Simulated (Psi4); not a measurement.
# CCSD/6-31G(d) (spherical functions) run of C2H6AlN (SMILES CC#[N+][AlH3-])

What is the energy change on altering one bond length of C2H6AlN at CCSD/6-31G* (spherical functions)? 

Program for the calculation: Psi4 1.11.

7 further runs of the same task are left out: 6 that didn't finish, 1 set aside as unsound or not needed.

## 1. The system as given

C2H6AlN has 10 atoms, charge 0, and is taken as a singlet. As SMILES, `CC#[N+][AlH3-]`. The shape is that of a PBE0-D4/def2-TZVP optimisation.

Bond lengths: C1–C2 1.442 Å, C2–N3 1.143 Å, N3–Al4 2.024 Å, C1–H5 1.091 Å, C1–H6 1.091 Å, C1–H7 1.091 Å, Al4–H8 1.600 Å, Al4–H9 1.600 Å, Al4–H10 1.600 Å. Some angles: C1–C2–N3 180.0°, C2–N3–Al4 179.8°, C2–C1–H5 109.6°, C2–C1–H6 109.7°, C2–C1–H7 109.6°, N3–Al4–H8 99.2°, N3–Al4–H9 99.2°, N3–Al4–H10 99.2°, H5–C1–H6 109.3°, H5–C1–H7 109.3°.

## 2. A single-point energy at CCSD/6-31G(d) (spherical functions)

File input.dat:

```
memory 1.6 GB

molecule molecule1 {
  0 1
  C     -0.999500     1.544300    -1.216600
  C     -0.344500     0.533500    -0.424400
  N      0.175300    -0.267700     0.204000
  Al     1.099600    -1.682300     1.317900
  H     -1.498900     2.258500    -0.560000
  H     -1.738400     1.077100    -1.869700
  H     -0.261100     2.069000    -1.825000
  H      0.538100    -2.991100     0.588600
  H      0.491000    -1.317100     2.752000
  H      2.621300    -1.275300     1.036200
  symmetry c1
}

set {
  basis           6-31G*
  puream          true
  e_convergence   1e-09
  d_convergence   1e-08
  scf_type        pk
  num_frozen_docc 8
}

E = energy('ccsd')
print_variables()
```

Launch:

```bash
psi4 input.dat output.dat -n 1
```

output.dat:

```text
[...]
  Running in c1 symmetry.
[...]
  Nuclear repulsion =  131.584283528494694
[...]
  Multiplicity = 1
[...]
  Nalpha       = 19
  Nbeta        = 19
[...]
    Number of basis functions: 72
[...]
   @RHF iter   1:  -375.46634972512459   -1.19379e+00   5.55975e-03 ADIIS/DIIS
[...]
   @RHF iter  11:  -375.56977623703204   -2.27374e-13   1.90137e-09 DIIS
[...]
    Orbital Energies [Eh]
    ---------------------
    Doubly Occupied:
       1A    -58.403327     2A    -15.650941     3A    -11.367030
       4A    -11.323154     5A     -4.829058     6A     -3.144540
       7A     -3.141682     8A     -3.141681     9A     -1.305968
      10A     -1.095675    11A     -0.768794    12A     -0.698680
      13A     -0.677114    14A     -0.677088    15A     -0.541356
      16A     -0.541352    17A     -0.481421    18A     -0.372253
      19A     -0.372228
[...]
  @RHF Final Energy:  -375.56977623703204
   => Energetics <=
    Nuclear Repulsion Energy =            131.5842835284946943
    One-Electron Energy =                -777.2414310922567893
    Two-Electron Energy =                 270.0873713267300786
    Total Energy =                       -375.5697762370320447
[...]
 Multipole Moments:
 ------------------------------------------------------------------------------------
     Multipole            Electronic (a.u.)      Nuclear  (a.u.)        Total (a.u.)
 ------------------------------------------------------------------------------------
 L = 1.  Multiply by 2.5417464519 to convert [e a0] to [Debye]
 Dipole X            :          0.3633540           -1.9450842           -1.5817302
 Dipole Y            :         -0.5749591            3.0049627            2.4300036
 Dipole Z            :          0.4446468           -2.3539534           -1.9093066
 Magnitude           :                                                    3.4716336
[...]
      * MP2 total energy                      = -376.032403065503843
[...]
      * CCSD total energy                     = -376.070051312940848
[...]
```

Run time: 15 s. Hardware: 1 thread of Intel Xeon Platinum 8259CL at 2.50GHz (Skylake/Cascade Lake), shared host; peak memory 0.38 GiB.

## 3. The distorted shape

File input.inp:

```
memory 1.6 GB

molecule {
  0 1
  C     -2.09812701     2.76954481    -2.12655038
  C     -0.86035640     0.85940965    -0.62950935
  N      0.12192324    -0.65463892     0.55799455
  Al     1.86859710    -3.32784550     2.66296048
  H     -3.04185624     4.11918721    -0.88575621
  H     -3.49444564     1.88666477    -3.36073051
  H     -0.49340749     3.90984335    -3.44875018
  H      0.80751588    -5.80111905     1.28478322
  H      0.71850978    -2.63771752     5.37301672
  H      4.74419334    -2.55872697     2.13062463
  units bohr
  symmetry c1
}

set basis 6-31G*
set reference rhf
set puream true
set e_convergence 1e-09
set d_convergence 1e-08
set scf_type pk
set num_frozen_docc 8

energy("ccsd")
```

Launch:

```bash
psi4 input.inp input.out -n 1
```

input.out:

```text
[...]
  Running in c1 symmetry.
[...]
  Nuclear repulsion =  131.009592835058868
[...]
  Multiplicity = 1
[...]
  Nalpha       = 19
  Nbeta        = 19
[...]
    Number of basis functions: 72
[...]
   @RHF iter   1:  -375.44961836133177   -1.27169e+00   5.53461e-03 DIIS/ADIIS
[...]
   @RHF iter  12:  -375.55479803012935   -8.01492e-12   3.50470e-09 DIIS
[...]
    Orbital Energies [Eh]
    ---------------------
    Doubly Occupied:
       1A    -58.403361     2A    -15.651175     3A    -11.367734
       4A    -11.339121     5A     -4.829091     6A     -3.144574
       7A     -3.141715     8A     -3.141714     9A     -1.306031
      10A     -1.085155    11A     -0.764815    12A     -0.698077
      13A     -0.678249    14A     -0.646294    15A     -0.541699
      16A     -0.533496    17A     -0.481456    18A     -0.372276
      19A     -0.372195
[...]
  @RHF Final Energy:  -375.55479803012935
   => Energetics <=
    Nuclear Repulsion Energy =            131.0095928350588679
    One-Electron Energy =                -776.1323253725506675
    Two-Electron Energy =                 269.5679345073625086
    Total Energy =                       -375.5547980301293478
[...]
 Multipole Moments:
 ------------------------------------------------------------------------------------
     Multipole            Electronic (a.u.)      Nuclear  (a.u.)        Total (a.u.)
 ------------------------------------------------------------------------------------
 L = 1.  Multiply by 2.5417464519 to convert [e a0] to [Debye]
 Dipole X            :          0.2678987           -1.8486092           -1.5807105
 Dipole Y            :         -0.6451123            3.0735170            2.4284047
 Dipole Z            :          0.5254826           -2.4334439           -1.9079613
 Magnitude           :                                                    3.4693099
[...]
      * MP2 total energy                      = -376.019681127221418
[...]
      * CCSD total energy                     = -376.058039795188847
[...]
```

Run time: 15 s. Hardware: 1 thread of Intel Xeon Platinum 8259CL at 2.50GHz (Skylake/Cascade Lake), shared host; peak memory 0.38 GiB.

## 4. Outcome

Level: CCSD/6-31G* (spherical functions), 8 core orbitals frozen.

```
                                                         quantity          value
                                        first shape: total energy  -376.07005 Eh
                 first shape: HOMO energy (Hartree–Fock orbitals)      -10.13 eV
                 first shape: LUMO energy (Hartree–Fock orbitals)        3.59 eV
               first shape: HOMO–LUMO gap (Hartree–Fock orbitals)       13.72 eV
         first shape: correlation energy (8 core orbitals frozen)     -500.3 mEh
                                       first shape: T1 diagnostic          0.014
                                    distorted shape: total energy  -376.05804 Eh
             distorted shape: HOMO energy (Hartree–Fock orbitals)      -10.13 eV
             distorted shape: LUMO energy (Hartree–Fock orbitals)        3.14 eV
           distorted shape: HOMO–LUMO gap (Hartree–Fock orbitals)       13.27 eV
     distorted shape: correlation energy (8 core orbitals frozen)     -503.2 mEh
                                   distorted shape: T1 diagnostic          0.014
energy change with the C1–H7 bond stretched from 1.091 to 1.255 Å       0.327 eV
```

In words: With the C1–H7 bond stretched from 1.091 to 1.255 Å the energy rises by 0.33 eV (31.5 kJ/mol). The first shape isn't relaxed at this level, so the change isn't measured from a minimum.
